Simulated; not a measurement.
# BClF2H3P: reaction (ligand exchange), part 3 of 4

Aim: the minimum-energy path and barrier of the reaction (ligand exchange). The ends are relaxed first, then joined by a nudged elastic band. Meant to form: B1–P5, H8–Cl2; to break: B1–Cl2, H8–P5. The start is a guess near the saddle point, from which both ends are pulled out.

RKS PBE-D4/def2-SVP. Earlier steps stand in the parts before.

### 5 End point B

It starts where the restrained run ended.

Contents of input.yaml:

```yaml
crystal:
  periodic: [false, false, false]
  atoms:
    - { symbol: B, position_ang: [0.087814, -0.579172, -0.259746] }
    - { symbol: Cl, position_ang: [-0.014316, 0.513188, 2.601076] }
    - { symbol: F, position_ang: [1.185512, 0.13419, -0.490601] }
    - { symbol: F, position_ang: [-1.08622, -0.064699, -0.630024] }
    - { symbol: P, position_ang: [0.162151, -2.329185, 0.53628] }
    - { symbol: H, position_ang: [-0.667553, -2.978348, -0.437853] }
    - { symbol: H, position_ang: [1.429027, -2.714756, -0.019922] }
    - { symbol: H, position_ang: [-0.181215, -0.817519, 2.647191] }
basis:
  gaussian: { orbitals: def2-SVP }
hamiltonian:
  xc: pbe
  dispersion: d4
relax:
  f_tol: 0.03
  max_steps: 50
```

Started as:

```console
$ dft run input.yaml --threads 2 --pin off --max-ram 3072MiB --backend cpu --events-out ev --progress --plain --runs-dir out
```

The program printed:

```text
Warning: RAYON_NUM_THREADS=2 ignored (pool sized by the plan → 2); use --threads N
The last accepted step is kept in <dir> (removed where the run ends without a failure and the disk answers)
Engine: dft, aarch64-unknown-linux-gnu
Functional definition: PBE
  parameter kappa = 0.804
  parameter beta = 0.06672455060314922
  exchange = pbe_x(kappa = kappa, mu = beta*pi^2/3)
  correlation = pbe_c(beta = beta)
1026 factors; their error is unknown
mean field evaluation 1: about -27944.1920 eV, gradient 3.5e1 eV
mean field evaluation 2: about -27940.9734 eV, gradient 5.9e1 eV
mean field evaluation 4: about -27946.2172 eV, gradient 9.1e-1 eV
mean field evaluation 8: about -27946.2200 eV, gradient 3.7e-2 eV
mean field evaluation 16: about -27946.1785 eV, gradient 4.9e-5 eV
mean field -27946.17849683 eV, -1027.0031171585 hartree, gradient 4.9e-5 eV, S^2 0.000000; 0 other end points of the search recorded, 0 dependent functions left out
the calculation of the forces begins
reference -27946.17852781 eV, -1027.0031182968 hartree; 29, 29 occupied and 64, 64 virtual orbitals, 1026 factors
relax step   1: F+E_penalty+E_count = -27946.35230134 eV  Δ(F+E_penalty+E_count) = +0.000e0 eV  max|allowed force component| = 8.947e-1 eV/Å  Δτ_max = 0.0000 Å  (25 SCF iters, accepted)
these checks for a lower state are left out or cut short: starts, cluster_reference, orbital_swaps, neighbouring_geometries, increment
1026 factors; their error is unknown
mean field -27946.18951312 eV, -1027.0035219995 hartree, gradient 1.1e-5 eV, S^2 0.000000; 0 other end points of the search recorded, 0 dependent functions left out
the calculation of the forces begins
reference -27946.18954406 eV, -1027.0035231365 hartree; 29, 29 occupied and 64, 64 virtual orbitals, 1026 factors
relax step   2: F+E_penalty+E_count = -27946.35620881 eV  Δ(F+E_penalty+E_count) = -3.907e-3 eV  max|allowed force component| = 1.065e0 eV/Å  Δτ_max = 0.1934 Å  (28 SCF iters, accepted)
these checks for a lower state are left out or cut short: starts, cluster_reference, orbital_swaps, neighbouring_geometries, increment
1026 factors; their error is unknown
mean field -27946.19242460 eV, -1027.0036289944 hartree, gradient 1.9e-5 eV, S^2 0.000000; 0 other end points of the search recorded, 0 dependent functions left out
the calculation of the forces begins
reference -27946.19245532 eV, -1027.0036301234 hartree; 29, 29 occupied and 64, 64 virtual orbitals, 1026 factors
relax step   3: F+E_penalty+E_count = -27946.35974515 eV  Δ(F+E_penalty+E_count) = -3.536e-3 eV  max|allowed force component| = 8.291e-1 eV/Å  Δτ_max = 0.0774 Å  (27 SCF iters, accepted)
these checks for a lower state are left out or cut short: starts, cluster_reference, orbital_swaps, neighbouring_geometries, increment
1026 factors; their error is unknown
mean field evaluation 32: about -27946.2458 eV, gradient 4.2e-2 eV
mean field -27946.20523694 eV, -1027.0040998394 hartree, gradient 6.5e-5 eV, S^2 0.000000; 0 other end points of the search recorded, 0 dependent functions left out
the calculation of the forces begins
reference -27946.20526758 eV, -1027.0041009654 hartree; 29, 29 occupied and 64, 64 virtual orbitals, 1026 factors
relax step   4: F+E_penalty+E_count = -27946.37583051 eV  Δ(F+E_penalty+E_count) = -1.609e-2 eV  max|allowed force component| = 5.756e-1 eV/Å  Δτ_max = 0.0808 Å  (25 SCF iters, accepted)
these checks for a lower state are left out or cut short: starts, cluster_reference, orbital_swaps, neighbouring_geometries, increment
1026 factors; their error is unknown
mean field -27946.20856265 eV, -1027.0042220569 hartree, gradient 9.8e-6 eV, S^2 0.000000; 0 other end points of the search recorded, 0 dependent functions left out
the calculation of the forces begins
reference -27946.20859330 eV, -1027.0042231833 hartree; 29, 29 occupied and 64, 64 virtual orbitals, 1026 factors
relax step   5: F+E_penalty+E_count = -27946.37602407 eV  Δ(F+E_penalty+E_count) = -1.936e-4 eV  max|allowed force component| = 6.595e-1 eV/Å  Δτ_max = 0.0877 Å  (28 SCF iters, accepted)
these checks for a lower state are left out or cut short: starts, cluster_reference, orbital_swaps, neighbouring_geometries, increment
1026 factors; their error is unknown
mean field -27946.21471997 eV, -1027.0044483342 hartree, gradient 8.4e-5 eV, S^2 0.000000; 0 other end points of the search recorded, 0 dependent functions left out
the calculation of the forces begins
reference -27946.21475088 eV, -1027.0044494703 hartree; 29, 29 occupied and 64, 64 virtual orbitals, 1026 factors
relax step   6: F+E_penalty+E_count = -27946.38177763 eV  Δ(F+E_penalty+E_count) = -5.754e-3 eV  max|allowed force component| = 2.280e-1 eV/Å  Δτ_max = 0.0703 Å  (25 SCF iters, accepted)
these checks for a lower state are left out or cut short: starts, cluster_reference, orbital_swaps, neighbouring_geometries, increment
1026 factors; their error is unknown
mean field -27946.21800511 eV, -1027.0045690608 hartree, gradient 6.0e-5 eV, S^2 0.000000; 0 other end points of the search recorded, 0 dependent functions left out
the calculation of the forces begins
reference -27946.21803577 eV, -1027.0045701875 hartree; 29, 29 occupied and 64, 64 virtual orbitals, 1026 factors
relax step   7: F+E_penalty+E_count = -27946.38611521 eV  Δ(F+E_penalty+E_count) = -4.338e-3 eV  max|allowed force component| = 2.911e-1 eV/Å  Δτ_max = 0.0689 Å  (25 SCF iters, accepted)
these checks for a lower state are left out or cut short: starts, cluster_reference, orbital_swaps, neighbouring_geometries, increment
1026 factors; their error is unknown
mean field -27946.21959560 eV, -1027.0046275102 hartree, gradient 6.2e-5 eV, S^2 0.000000; 0 other end points of the search recorded, 0 dependent functions left out
the calculation of the forces begins
reference -27946.21962625 eV, -1027.0046286368 hartree; 29, 29 occupied and 64, 64 virtual orbitals, 1026 factors
relax step   8: F+E_penalty+E_count = -27946.38730153 eV  Δ(F+E_penalty+E_count) = -1.186e-3 eV  max|allowed force component| = 1.891e-1 eV/Å  Δτ_max = 0.0421 Å  (24 SCF iters, accepted)
these checks for a lower state are left out or cut short: starts, cluster_reference, orbital_swaps, neighbouring_geometries, increment
1026 factors; their error is unknown
mean field -27946.22218258 eV, -1027.0047225801 hartree, gradient 5.6e-5 eV, S^2 0.000000; 0 other end points of the search recorded, 0 dependent functions left out
the calculation of the forces begins
reference -27946.22221326 eV, -1027.0047237077 hartree; 29, 29 occupied and 64, 64 virtual orbitals, 1026 factors
relax step   9: F+E_penalty+E_count = -27946.38936277 eV  Δ(F+E_penalty+E_count) = -2.061e-3 eV  max|allowed force component| = 1.763e-1 eV/Å  Δτ_max = 0.0323 Å  (25 SCF iters, accepted)
these checks for a lower state are left out or cut short: starts, cluster_reference, orbital_swaps, neighbouring_geometries, increment
1026 factors; their error is unknown
mean field evaluation 64: about -27946.2660 eV, gradient 1.1e-2 eV
mean field -27946.22544619 eV, -1027.0048425154 hartree, gradient 5.6e-5 eV, S^2 0.000000; 0 other end points of the search recorded, 0 dependent functions left out
the calculation of the forces begins
reference -27946.22547701 eV, -1027.0048436481 hartree; 29, 29 occupied and 64, 64 virtual orbitals, 1026 factors
relax step  10: F+E_penalty+E_count = -27946.39115083 eV  Δ(F+E_penalty+E_count) = -1.788e-3 eV  max|allowed force component| = 8.158e-2 eV/Å  Δτ_max = 0.0591 Å  (25 SCF iters, accepted)
these checks for a lower state are left out or cut short: starts, cluster_reference, orbital_swaps, neighbouring_geometries, increment
1026 factors; their error is unknown
mean field -27946.22560060 eV, -1027.0048481899 hartree, gradient 5.7e-5 eV, S^2 0.000000; 0 other end points of the search recorded, 0 dependent functions left out
the calculation of the forces begins
reference -27946.22563139 eV, -1027.0048493215 hartree; 29, 29 occupied and 64, 64 virtual orbitals, 1026 factors
relax step  11: F+E_penalty+E_count = -27946.39124489 eV  Δ(F+E_penalty+E_count) = -9.407e-5 eV  max|allowed force component| = 6.532e-2 eV/Å  Δτ_max = 0.0254 Å  (26 SCF iters, accepted)
these checks for a lower state are left out or cut short: starts, cluster_reference, orbital_swaps, neighbouring_geometries, increment
1026 factors; their error is unknown
mean field -27946.22556921 eV, -1027.0048470365 hartree, gradient 5.6e-5 eV, S^2 0.000000; 0 other end points of the search recorded, 0 dependent functions left out
the calculation of the forces begins
reference -27946.22560000 eV, -1027.0048481678 hartree; 29, 29 occupied and 64, 64 virtual orbitals, 1026 factors
relax step  12: F+E_penalty+E_count = -27946.39171311 eV  Δ(F+E_penalty+E_count) = -4.682e-4 eV  max|allowed force component| = 4.205e-2 eV/Å  Δτ_max = 0.0117 Å  (25 SCF iters, accepted)
these checks for a lower state are left out or cut short: starts, cluster_reference, orbital_swaps, neighbouring_geometries, increment
1026 factors; their error is unknown
mean field -27946.22639390 eV, -1027.0048773433 hartree, gradient 5.6e-5 eV, S^2 0.000000; 0 other end points of the search recorded, 0 dependent functions left out
the calculation of the forces begins
reference -27946.22642473 eV, -1027.0048784761 hartree; 29, 29 occupied and 64, 64 virtual orbitals, 1026 factors
relax step  13: F+E_penalty+E_count = -27946.39194111 eV  Δ(F+E_penalty+E_count) = -2.280e-4 eV  max|allowed force component| = 3.138e-2 eV/Å  Δτ_max = 0.0308 Å  (24 SCF iters, accepted)
these checks for a lower state are left out or cut short: starts, cluster_reference, orbital_swaps, neighbouring_geometries, increment
1026 factors; their error is unknown
mean field -27946.22614565 eV, -1027.0048682204 hartree, gradient 5.6e-5 eV, S^2 0.000000; 0 other end points of the search recorded, 0 dependent functions left out
the calculation of the forces begins
reference -27946.22617649 eV, -1027.0048693534 hartree; 29, 29 occupied and 64, 64 virtual orbitals, 1026 factors
relax step  14: F+E_penalty+E_count = -27946.39207242 eV  Δ(F+E_penalty+E_count) = -1.313e-4 eV  max|allowed force component| = 1.974e-2 eV/Å  Δτ_max = 0.0123 Å  (25 SCF iters, accepted)
1026 factors; their error is unknown
mean field evaluation 96: about -27946.2261 eV, gradient 1.1e-1 eV
mean field -27946.22614565 eV, -1027.0048682204 hartree, gradient 5.6e-5 eV, S^2 0.000000; 1 other end points of the search recorded, 0 dependent functions left out
the calculation of the forces begins
reference -27946.22617649 eV, -1027.0048693534 hartree; 29, 29 occupied and 64, 64 virtual orbitals, 1026 factors
Total energy: -27946.39210325 eV, -1027.0109670497 hartree
Atom 0 at     0.116784    -0.564583    -0.367367 Å, force    -0.006927    -0.015975     0.002061 eV/Å
Atom 1 at    -0.170691     0.450943     2.845637 Å, force     0.001455    -0.016580    -0.000987 eV/Å
Atom 2 at     1.212735     0.151644    -0.586340 Å, force     0.019736     0.012145     0.001049 eV/Å
Atom 3 at    -1.048836    -0.058323    -0.752487 Å, force    -0.015147     0.008690    -0.006418 eV/Å
Atom 4 at     0.198957    -2.265994     0.558505 Å, force     0.006680    -0.005438     0.001924 eV/Å
Atom 5 at    -0.722948    -2.971379    -0.282417 Å, force    -0.005037     0.000053     0.004457 eV/Å
Atom 6 at     1.400037    -2.748728    -0.056313 Å, force     0.003714    -0.001679    -0.003969 eV/Å
Atom 7 at    -0.070837    -0.829881     2.587182 Å, force    -0.004473     0.018784     0.001884 eV/Å
Dipole moment:     0.055680    -0.482635    -0.180191 e Å
```

Wall time 38 s (2 threads of Arm Neoverse N1, shared host); peak memory 0.14 GiB.

Step by step:

```
step  energy from step 1 (eV)  largest force component (eV/Å)
   1                   0.0000                          0.8947
   2                  -0.0039                          1.0648
   3                  -0.0074                          0.8291
   4                  -0.0235                          0.5756
   5                  -0.0237                          0.6595
   6                  -0.0295                          0.2280
   7                  -0.0338                          0.2911
   8                  -0.0350                          0.1891
   9                  -0.0371                          0.1763
  10                  -0.0389                          0.0816
  11                  -0.0389                          0.0653
  12                  -0.0394                          0.0421
  13                  -0.0396                          0.0314
  14                  -0.0398                          0.0197
```

Step 1 is the start.

After: Bond lengths: B1–F3 1.327 Å, B1–F4 1.328 Å, B1–P5 1.939 Å, P5–H6 1.433 Å, P5–H7 1.433 Å, Cl2–H8 1.310 Å. Angles: F3–B1–F4 118.1°, F3–B1–P5 121.2°, F4–B1–P5 120.7°, B1–P5–H6 97.1°, B1–P5–H7 97.3°, H6–P5–H7 97.0°.

(Part 3 of 4 ends here.)
